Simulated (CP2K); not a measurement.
# C3H4BrF (SMILES C/C(Br)=C\F): MNDOD

What is the vertical electron affinity of C3H4BrF at MNDOD? 

The calculation is run with CP2K 2026.2.

2 further runs of the same task are left out: 2 that didn't finish.

**1. The system as given**

C3H4BrF: 9 atoms, total charge 0, spin state singlet. As SMILES, `C/C(Br)=C\F`. The shape comes from a force field and isn't a relaxed structure.

Bond lengths: C1–C2 1.478 Å, C2–Br3 1.841 Å, C2–C4 1.353 Å, C4–F5 1.410 Å, C1–H6 1.025 Å, C1–H7 1.111 Å, C1–H8 1.121 Å, C4–H9 1.011 Å. Some angles: C1–C2–Br3 113.5°, C1–C2–C4 128.2°, Br3–C2–C4 118.3°, C2–C4–F5 117.3°, C2–C1–H6 115.2°, C2–C1–H7 109.7°, C2–C1–H8 107.4°, C2–C4–H9 129.3°, F5–C4–H9 113.2°, H6–C1–H7 109.1°.

**2. Energy and gradient at MNDOD**

File run.inp:

```
&GLOBAL
    PROJECT run
    RUN_TYPE ENERGY_FORCE
    PRINT_LEVEL MEDIUM
&END GLOBAL
&FORCE_EVAL
    METHOD QS
    &DFT
        &QS
            METHOD MNDOD
            EPS_DEFAULT 1.0E-10
            &SE
                &COULOMB
                    CUTOFF [angstrom] 50
                    RC_RANGE [angstrom] 0
                &END COULOMB
                &EXCHANGE
                    CUTOFF [angstrom] 50
                    RC_RANGE [angstrom] 0
                &END EXCHANGE
            &END SE
        &END QS
        &POISSON
            PERIODIC NONE
            POISSON_SOLVER ANALYTIC
        &END POISSON
        &SCF
            SCF_GUESS ATOMIC
            EPS_SCF 1.0E-06
            MAX_SCF 50
            &OT
                MINIMIZER DIIS
                PRECONDITIONER FULL_ALL
            &END OT
            &OUTER_SCF
                EPS_SCF 1.0E-06
                MAX_SCF 8
            &END OUTER_SCF
        &END SCF
        &PRINT
            &MOMENTS
                PERIODIC F
                REFERENCE COM
                MAX_MOMENT 1
            &END MOMENTS
            &MO_CUBES
                NLUMO 3
                NHOMO -1
                WRITE_CUBE F
            &END MO_CUBES
            &HIRSHFELD OFF
            &END HIRSHFELD
        &END PRINT
    &END DFT
    &SUBSYS
        &CELL
            ABC 11.2 10.6 11.5
            PERIODIC NONE
        &END CELL
        &COORD
            UNIT bohr
            C     -1.3713742    -1.0939625     1.2606363
            C      0.8458414     0.3076474     0.3017893
            Br     3.2900132     0.8526444     2.7164813
            C      1.3058008     1.0945294    -2.0873915
            F     -0.6064131     0.6923957    -3.8975601
            H     -0.9881378    -2.8525416     1.9760866
            H     -2.8100227    -1.2691401    -0.2575697
            H     -2.2986629     0.1148953     2.7314101
            H      2.8003851     2.0660376    -2.7761966
        &END COORD
        &TOPOLOGY
            &CENTER_COORDINATES
            &END CENTER_COORDINATES
        &END TOPOLOGY
    &END SUBSYS
    &PRINT
        &FORCES ON
        &END FORCES
    &END PRINT
&END FORCE_EVAL
```

Launch:

```bash
$ OMP_NUM_THREADS=1 cp2k.psmp -i run.inp > run.out 2>&1
```

Log (excerpt; [...] marks lines left out):

```text
CP2K| version string:                                       CP2K version 2026.2
[...]
 GLOBAL| Method name                                                        CP2K
[...]
 GLOBAL| Run type                                                   ENERGY_FORCE
[...]
                             - Atoms:                                          9
[...]
                             - Spherical basis functions:                     29
[...]
 Number of electrons:                                                         30
[...]
     1 OT DIIS     0.15E+00    0.0     0.27921854       -37.0067307173 -3.70E+01
[...]
     9 OT DIIS     0.15E+00    0.0     0.00000042       -42.9170754237 -2.62E-10
  *** SCF run converged in     9 steps ***
  Core-core repulsion energy [eV]:                           2122.74934973460904
  Core Hamiltonian energy [eV]:                             -1890.02793133238765
  Two-electron integral energy [eV]:                        -2801.10886351217187
  Electronic energy [eV]:                                   -3290.58236308847381
  Total energy [eV]:                                        -1167.83301335386477
  Atomic reference energy [eV]:                              1166.69901323897557
  Heat of formation [kcal/mol]:                               -26.15066596269352
[...]
 SE_DIPOLE| Moment [Debye]         -0.51754971      -0.06312859      -0.37038616
 SE_DIPOLE| Derivative [a.u.]       0.00000000       0.00000000       0.00000000
 *** WARNING in qs_scf_post_se.F:140 :: Printing of MO cube files not ***
 *** implemented for Semi-Empirical method.                           ***
 ENERGY| Total FORCE_EVAL ( QS ) energy [hartree]            -42.917075423669758
 FORCES| Atomic forces [hartree/bohr]
 FORCES|   Atom     x               y               z               |f|
 FORCES|      1 -4.05762001E-02  6.60560336E-02 -1.96388669E-02   7.99719494E-02
 FORCES|      2  1.45391366E-02 -4.25193229E-03 -7.12879847E-03   1.67417201E-02
 FORCES|      3  1.92431058E-02  5.97798226E-03  1.53647521E-02   2.53398697E-02
 FORCES|      4 -1.30401351E-01 -4.31540165E-02 -4.20422457E-02   1.43646552E-01
 FORCES|      5  6.89818088E-02  1.55193904E-02  5.11531208E-02   8.72696006E-02
 FORCES|      6  1.64034823E-02 -6.37293521E-02  2.61838831E-02   7.08244328E-02
 FORCES|      7 -4.76779958E-03 -5.89085630E-03  2.76047175E-06   7.57852943E-03
 FORCES|      8 -9.55135151E-04 -5.20389317E-03  2.46724262E-03   5.83781410E-03
 FORCES|      9  5.75329521E-02  3.46766440E-02 -2.63618480E-02   7.21627137E-02
 FORCES| Sum     3.33066907E-16  2.77555756E-16  9.43689571E-16
 FORCES| Total atomic force                                       1.03851855E-15
[...]
```

It took 2.2 s on 1 thread of Intel Xeon Platinum 8488C (Sapphire Rapids), shared host; peak memory 0.19 GiB.

**3. The doublet anion at the same level**

File qs.inp:

```
&global
    project qs
    run_type ENERGY_FORCE
    print_level MEDIUM
&end global

&force_eval
    method QS
    &dft
        charge -1
        multiplicity 2
        lsd T
        &qs
            method MNDOD
            eps_default 1.0E-10
            &se
                &coulomb
                    cutoff [angstrom] 50
                    rc_range [angstrom] 0
                &end coulomb
                &exchange
                    cutoff [angstrom] 50
                    rc_range [angstrom] 0
                &end exchange
            &end se
        &end qs
        &poisson
            periodic NONE
            poisson_solver ANALYTIC
        &end poisson
        &scf
            scf_guess ATOMIC
            eps_scf 1.0E-06
            max_scf 30
            &ot
                minimizer DIIS
                preconditioner FULL_ALL
            &end ot
            &outer_scf
                eps_scf 1.0E-06
                max_scf 5
            &end outer_scf
        &end scf
        &print
            &moments
                periodic F
                reference COM
                max_moment 1
            &end moments
            &mo_cubes
                nlumo 3
                nhomo -1
                write_cube F
            &end mo_cubes
            &hirshfeld OFF
            &end hirshfeld
        &end print
    &end dft
    &subsys
        &cell
            abc 11.2 10.6 11.5
            periodic NONE
        &end cell
        &coord
            UNIT bohr
            C     -1.3713742    -1.0939625     1.2606363
            C      0.8458414     0.3076474     0.3017893
            Br     3.2900132     0.8526444     2.7164813
            C      1.3058008     1.0945294    -2.0873915
            F     -0.6064131     0.6923957    -3.8975601
            H     -0.9881378    -2.8525416     1.9760866
            H     -2.8100227    -1.2691401    -0.2575697
            H     -2.2986629     0.1148953     2.7314101
            H      2.8003851     2.0660376    -2.7761966
        &end coord
        &topology
            &center_coordinates
            &end center_coordinates
        &end topology
    &end subsys
    &print
        &forces ON
        &end forces
    &end print
&end force_eval
```

Launch:

```bash
$ OMP_NUM_THREADS=1 cp2k.psmp -i qs.inp > qs.out 2>&1
```

Log (excerpt; [...] marks lines left out):

```text
CP2K| version string:                                       CP2K version 2026.2
[...]
 GLOBAL| Method name                                                        CP2K
[...]
 GLOBAL| Run type                                                   ENERGY_FORCE
[...]
                             - Atoms:                                          9
[...]
                             - Spherical basis functions:                     29
[...]
 Number of electrons:                                                         16
[...]
     1 OT DIIS     0.15E+00    0.0     0.14438519       -37.0747863128 -3.71E+01
[...]
    24 OT DIIS     0.15E+00    0.0     0.00000098       -42.9443071982 -2.47E-09
  *** SCF run converged in    24 steps ***
  Core-core repulsion energy [eV]:                           2122.74934973460904
  Core Hamiltonian energy [eV]:                             -1926.04696350332870
  Two-electron integral energy [eV]:                        -2730.55282771174507
  Electronic energy [eV]:                                   -3291.32337735920146
  Total energy [eV]:                                        -1168.57402762459242
  Atomic reference energy [eV]:                              1166.69901323897557
  Heat of formation [kcal/mol]:                               -43.23886235082217
[...]
 ENERGY| Total FORCE_EVAL ( QS ) energy [hartree]            -42.944307210829294
 FORCES| Atomic forces [hartree/bohr]
 FORCES|   Atom     x               y               z               |f|
 FORCES|      1 -1.76973438E-02  7.77956425E-02 -2.74967964E-02   8.43885761E-02
 FORCES|      2 -1.91054783E-02 -2.90861672E-02  4.42976256E-02   5.63320873E-02
 FORCES|      3  2.36083574E-02  6.69901660E-03  1.92513149E-02   3.11904551E-02
 FORCES|      4 -9.79355037E-02 -2.51046055E-02 -8.45007873E-02   1.31764893E-01
 FORCES|      5  5.55995853E-02  1.48690062E-02  3.82430018E-02   6.91008569E-02
 FORCES|      6  1.34157201E-02 -6.67550841E-02  2.89054054E-02   7.39712462E-02
 FORCES|      7 -5.64713722E-03 -6.41651729E-03  2.17083943E-05   8.54765022E-03
 FORCES|      8 -5.32124217E-03 -6.18127099E-03  6.68489562E-03   1.05456891E-02
 FORCES|      9  5.30830422E-02  3.41799798E-02 -2.54063681E-02   6.80555944E-02
 FORCES| Sum     8.04911693E-16  5.06539255E-16 -9.57567359E-16
 FORCES| Total atomic force                                       1.34959257E-15
[...]
```

It took 4.8 s on 1 thread of Intel Xeon Platinum 8488C (Sapphire Rapids), shared host; peak memory 0.19 GiB.

**4. Results**

Level: MNDOD.

| quantity | value |
| --- | --- |
| singlet C3H4BrF: total energy | -42.91708 Eh |
| singlet C3H4BrF: dipole moment | 0.64 D |
| singlet C3H4BrF: heat of formation at this unrelaxed shape | -26.2 kcal/mol |
| singlet C3H4BrF: largest force on an atom | 7.387 eV/Å |
| doublet anion: total energy | -42.94431 Eh |
| doublet anion: heat of formation at this unrelaxed shape | -43.2 kcal/mol |
| doublet anion: largest force on an atom | 6.776 eV/Å |
| vertical electron affinity (to the doublet anion) | 0.741 eV |

**Reading.** At fixed nuclei the extra electron is bound by 0.74 eV (71.5 kJ/mol). A minimal valence basis can't be trusted even for the sign of an electron affinity.
